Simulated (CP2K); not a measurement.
# AgF (SMILES [F][Ag]): HF/3-21G

What is the vertical singlet–triplet gap of AgF at HF/3-21G? 

Program for the calculation: CP2K 2026.2.

8 further runs of the same task are left out: 5 that didn't finish, 3 set aside as unsound or not needed.

### 1 Starting point

AgF has 2 atoms, charge 0, and is taken as a singlet. As SMILES, `[F][Ag]`. Geometry: relaxed at PBE0-D4/def2-TZVP.

Bond lengths: F1–Ag2 1.986 Å.

### 2 The energy at HF/3-21G

File molecule.xyz:

```xyz
2

F      0.860000    -0.334300     0.425600
Ag    -0.830500     0.274100    -0.421500
```

File molecule.inp:

```
&GLOBAL
 PROJECT molecule
 RUN_TYPE ENERGY
 PRINT_LEVEL MEDIUM
&END GLOBAL

&FORCE_EVAL
 METHOD QS
 &DFT
  BASIS_SET_FILE_NAME ./3_21g.basis
  POTENTIAL_FILE_NAME POTENTIAL
  CHARGE 0
  MULTIPLICITY 1
  &QS
   METHOD GAPW
   EPS_DEFAULT 1.0E-10
  &END QS
  &MGRID
   CUTOFF 280
   REL_CUTOFF 50
   NGRIDS 4
  &END MGRID
  &POISSON
   PERIODIC NONE
   POISSON_SOLVER MULTIPOLE
  &END POISSON
  &SCF
   SCF_GUESS ATOMIC
   EPS_SCF 1.0E-06
   MAX_SCF 40
   &OT ON
    MINIMIZER DIIS
    PRECONDITIONER FULL_ALL
   &END OT
   &OUTER_SCF
    EPS_SCF 1.0E-06
    MAX_SCF 5
   &END OUTER_SCF
  &END SCF
  ! functional
  &XC
   &XC_FUNCTIONAL NONE
   &END XC_FUNCTIONAL
   ! exact exchange
   &HF
    FRACTION 1
    &SCREENING
     EPS_SCHWARZ 1.0E-10
     SCREEN_ON_INITIAL_P F
    &END SCREENING
    &INTERACTION_POTENTIAL
     POTENTIAL_TYPE COULOMB
    &END INTERACTION_POTENTIAL
    &MEMORY
     MAX_MEMORY 1050
    &END MEMORY
   &END HF
  &END XC
  ! extra output
  &PRINT
   &MOMENTS
    PERIODIC F
    REFERENCE COM
    MAX_MOMENT 1
   &END MOMENTS
   &MO_CUBES
    NLUMO 3
    NHOMO -1
    WRITE_CUBE F
   &END MO_CUBES
   &LOWDIN ON
   &END LOWDIN
   &HIRSHFELD OFF
   &END HIRSHFELD
  &END PRINT
 &END DFT
 ! structure
 &SUBSYS
  &CELL
   ABC [angstrom] 8.7 7.6 7.8
   PERIODIC NONE
  &END CELL
  &TOPOLOGY
   COORD_FILE_NAME molecule.xyz
   COORD_FILE_FORMAT XYZ
   &CENTER_COORDINATES
   &END CENTER_COORDINATES
  &END TOPOLOGY
  &KIND F
   BASIS_SET 3-21G
   POTENTIAL ALL
   LEBEDEV_GRID 194
   RADIAL_GRID 100
  &END KIND
  &KIND Ag
   BASIS_SET 3-21G
   POTENTIAL ALL
   LEBEDEV_GRID 194
   RADIAL_GRID 100
   &POTENTIAL
    9 18 20
    0.50000000 0
   &END POTENTIAL
  &END KIND
 &END SUBSYS
&END FORCE_EVAL
```

Launch:

```console
$ OMP_NUM_THREADS=1 cp2k.psmp molecule.inp > molecule.out
```

The log of the run, shortened:

```text
CP2K| version string:                                       CP2K version 2026.2
[...]
 GLOBAL| Method name                                                        CP2K
[...]
 GLOBAL| Run type                                                         ENERGY
[...]
 DFT| Spin restricted Kohn-Sham (RKS) calculation                            RKS
 DFT| Multiplicity                                                             1
[...]
 DFT| Charge                                                                   0
[...]
 QS| Method:                                                                GAPW
[...]
 QS| Density cutoff [a.u.]:                                                140.0
[...]
 QS| Relative density cutoff [a.u.]:                                        25.0
[...]
                             - Atoms:                                          2
[...]
                             - Spherical basis functions:                     45
[...]
 Number of electrons:                                                         56
[...]
     1 OT DIIS     0.15E+00    1.7     0.57213756     -5212.8890470056 -5.21E+03
[...]
    13 OT DIIS     0.15E+00    0.2     0.00000073     -5272.3824216683 -2.09E-08
  *** SCF run converged in    13 steps ***
[...]
  Overlap energy of the core charge distribution:               0.00000000067942
  Self energy of the core charge distribution:              -1350.85817974179190
  Core Hamiltonian energy:                                  -4423.34281858958093
  Hartree energy:                                             199.98212678646814
  Exchange-correlation energy:                                  0.00000000000000
  Hartree-Fock Exchange energy:                              -153.87819017437516
[...]
                     Mulliken Population Analysis
 #  Atom  Element  Kind  Atomic population                           Net charge
       1     F        1          9.579853                             -0.579853
       2     Ag       2         46.420147                              0.579853
 # Total charge                             56.000000                 -0.000000
[...]
  Dipole moment [Debye]
    X= -0.5946457E+01 Y=  0.2150626E+01 Z= -0.2991195E+01  Total=      6.9951971
[...]
 HOMO - LUMO gap [eV] :    9.957445
 ENERGY| Total FORCE_EVAL ( QS ) energy [hartree]          -5272.382421668287861
[...]
```

It took 11 s on 1 thread of Arm Neoverse V1, shared host; peak memory 0.34 GiB.

### 3 The triplet

File gas.inp:

```
&GLOBAL
  PROJECT_NAME gas
  RUN_TYPE ENERGY
  PRINT_LEVEL MEDIUM
&END GLOBAL

&FORCE_EVAL
  METHOD QUICKSTEP
  &DFT
    BASIS_SET_FILE_NAME ./3_21g.basis
    POTENTIAL_FILE_NAME POTENTIAL
    CHARGE 0
    MULTIPLICITY 3
    UNRESTRICTED_KOHN_SHAM T
    &QS
      METHOD GAPW
      EPS_DEFAULT 1.0E-10
    &END QS
    &MGRID
      CUTOFF 280
      REL_CUTOFF 50
      NGRIDS 4
    &END MGRID
    &POISSON
      PERIODIC NONE
      POISSON_SOLVER MULTIPOLE
    &END POISSON
    &SCF
      SCF_GUESS ATOMIC
      EPS_SCF 1.0E-07
      MAX_SCF 150
      ADDED_MOS 5
      &DIAGONALIZATION
        ALGORITHM STANDARD
      &END DIAGONALIZATION
      &MIXING
        METHOD DIRECT_P_MIXING
        ALPHA 0.4
      &END MIXING
    &END SCF
    &XC
      &XC_FUNCTIONAL NONE
      &END XC_FUNCTIONAL
      &HF
        FRACTION 1
        &SCREENING
          EPS_SCHWARZ 1.0E-10
          SCREEN_ON_INITIAL_P F
        &END SCREENING
        &INTERACTION_POTENTIAL
          POTENTIAL_TYPE COULOMB
        &END INTERACTION_POTENTIAL
        &MEMORY
          MAX_MEMORY 1050
        &END MEMORY
      &END HF
    &END XC
    &PRINT
      &MOMENTS
        PERIODIC F
        REFERENCE COM
        MAX_MOMENT 1
      &END MOMENTS
      &MO ON
        ENERGIES T
        OCCUPATION_NUMBERS T
        NDIGITS 6
        &EACH
          QS_SCF 0
        &END EACH
        ADD_LAST NUMERIC
      &END MO
      &LOWDIN ON
      &END LOWDIN
      &HIRSHFELD OFF
      &END HIRSHFELD
    &END PRINT
  &END DFT
  &SUBSYS
    &CELL
      ABC [angstrom] 8.7 7.6 7.8
      PERIODIC NONE
    &END CELL
    &COORD
      UNIT bohr
      F      1.6251645    -0.6317354     0.8042674
      Ag    -1.5694175     0.5179739    -0.7965196
    &END COORD
    &TOPOLOGY
      &CENTER_COORDINATES
      &END CENTER_COORDINATES
    &END TOPOLOGY
    &KIND F
      BASIS_SET 3-21G
      POTENTIAL ALL
      LEBEDEV_GRID 194
      RADIAL_GRID 100
    &END KIND
    &KIND Ag
      BASIS_SET 3-21G
      POTENTIAL ALL
      LEBEDEV_GRID 194
      RADIAL_GRID 100
      &POTENTIAL
        9 18 20
        0.50000000 0
      &END POTENTIAL
    &END KIND
  &END SUBSYS
&END FORCE_EVAL
```

Launch:

```console
$ OMP_NUM_THREADS=1 cp2k.psmp -i gas.inp -o gas.out
```

The log of the run, shortened:

```text
CP2K| version string:                                       CP2K version 2026.2
[...]
 GLOBAL| Method name                                                        CP2K
[...]
 GLOBAL| Run type                                                         ENERGY
[...]
 DFT| Spin unrestricted (spin-polarized) Kohn-Sham calculation               UKS
 DFT| Multiplicity                                                             3
[...]
 DFT| Charge                                                                   0
[...]
 QS| Method:                                                                GAPW
[...]
 QS| Density cutoff [a.u.]:                                                140.0
[...]
 QS| Relative density cutoff [a.u.]:                                        25.0
[...]
                             - Atoms:                                          2
[...]
                             - Spherical basis functions:                     45
[...]
 Number of electrons:                                                         29
[...]
     1 P_Mix/Diag. 0.40E+00    1.7     0.61574872     -5272.2457856164 -5.27E+03
[...]
    38 DIIS/Diag.  0.17E-06    0.3     0.00000006     -5272.3033930055  4.55E-12
  *** SCF run converged in    38 steps ***
[...]
  Overlap energy of the core charge distribution:               0.00000000067942
  Self energy of the core charge distribution:              -1350.85817974179190
  Core Hamiltonian energy:                                  -4423.69813381783570
  Hartree energy:                                             200.24429330495369
  Exchange-correlation energy:                                  0.00000000000000
  Hartree-Fock Exchange energy:                              -153.67100240149421
[...]
  Ideal and single determinant S**2 :                    2.000000       2.009215
[...]
                     Mulliken Population Analysis
 #  Atom  Element  Kind  Atomic population (alpha,beta) Net charge  Spin moment
       1     F        1         4.955548     4.085747    -0.041296     0.869801
       2     Ag       2        24.044452    22.914253     0.041296     1.130199
 # Total charge and spin       29.000000    27.000000    -0.000000     2.000000
[...]
  Dipole moment [Debye]
    X=  0.2107580E+01 Y= -0.8297931E+00 Z=  0.1130747E+01  Total=      2.5316083
 ENERGY| Total FORCE_EVAL ( QS ) energy [hartree]          -5272.303393005451653
[...]
```

Wall time 12 s (1 thread of Arm Neoverse V1, shared host); peak memory 0.36 GiB.

### 4 Results

At HF/3-21G:

```
                                        quantity           value
                           singlet: total energy  -5272.38242 Eh
                          singlet: dipole moment          7.00 D
                            singlet: HOMO energy        -9.94 eV
                            singlet: LUMO energy         0.01 eV
                          singlet: HOMO–LUMO gap         9.96 eV
                           triplet: total energy  -5272.30339 Eh
                          triplet: dipole moment          2.53 D
     triplet: HOMO energy (highest over α and β)        -5.38 eV
      triplet: LUMO energy (lowest over α and β)        -0.27 eV
                                   triplet: ⟨S²⟩           2.009
vertical energy of the triplet above the singlet        2.150 eV
```

At this shape the triplet lies 2.15 eV (50 kcal/mol) above the singlet. Relativity is left out (singlet) although the molecule holds a heavy atom. Relativity is left out (triplet) although the molecule holds a heavy atom.
